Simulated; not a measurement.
Run this with the program, Python API and show what comes out.

`run_energy.py`:
```python
'''Single point of AlI in a Gaussian basis.'''

from pathlib import Path

import dft as az


def main() -> None:
    ali = (
        az.Crystal.molecule()
        .atom('Al', (0.0, 0.0, 0.0))
        .atom('I', (0.0, 0.0, 2.505))
    )

    model = ali.calculation().basis(gaussian='def2-TZVP').functional('LC-wPBE').orbitals()
    res = model.run(runs_dir='out')
    report = res.report

    print('reference energy %16.6f eV' % report['reference_energy_ev'])
    print('total energy     %16.6f eV' % report['free_energy_ev'])
    print('occupied orbitals outside the frozen core (up, down):', report['n_occupied'], ' frozen:', report['n_frozen'], ' virtual:', report['n_virtual'])

    lines = Path(report['orbitals_path']).read_text().splitlines()
    field_of = lambda key: [line.split('=')[1].strip() for line in lines if line.startswith(key)]
    orbitals = [(27.211386 * float(e), s, float(n)) for e, s, n in zip(field_of('Ene='), field_of('Spin='), field_of('Occup='))]
    homo = max(e for e, _, n in orbitals if n > 0.5)
    lumo = min(e for e, _, n in orbitals if n < 0.5)
    for e, spin, n in sorted(orbitals):
        if homo - 15 < e < lumo + 5:
            print(f'{spin:6s} {e:10.3f} eV  occupation {n:.0f}')


if __name__ == '__main__':
    main()
```

```console
$ python run_energy.py
reference energy    -14697.558115 eV
total energy        -14697.558115 eV
occupied orbitals outside the frozen core (up, down): [19, 19]  frozen: 0  virtual: [68, 68]
Alpha     -22.612 eV  occupation 2
Alpha     -13.247 eV  occupation 2
Alpha     -10.389 eV  occupation 2
Alpha     -10.389 eV  occupation 2
Alpha      -8.987 eV  occupation 2
Alpha       0.016 eV  occupation 0
Alpha       0.016 eV  occupation 0
Alpha       2.054 eV  occupation 0
Alpha       4.467 eV  occupation 0
```

Reading the output:
- Total energies depend on the basis set; only differences at equal settings carry meaning.
- The geometry is a force-field or estimated start, not a minimum of this method, and the basis set is short of its limit.
- def2 sets replace the cores of elements past krypton by effective core potentials.
- Alpha marks a spatial orbital of a restricted run, filled by both spins.
- Levels such as HOMO and LUMO are orbital energies: with these approximate functionals they aren't the ionisation energy and electron affinity, and their gap isn't the fundamental gap.
- The spin state was assumed, and another may lie lower.
- Run time: 2 s on 1 thread of Arm Neoverse V1, on a shared host, peak memory 0.17 GiB.

(Lines on the test bed's own set-up are left out of the output.)
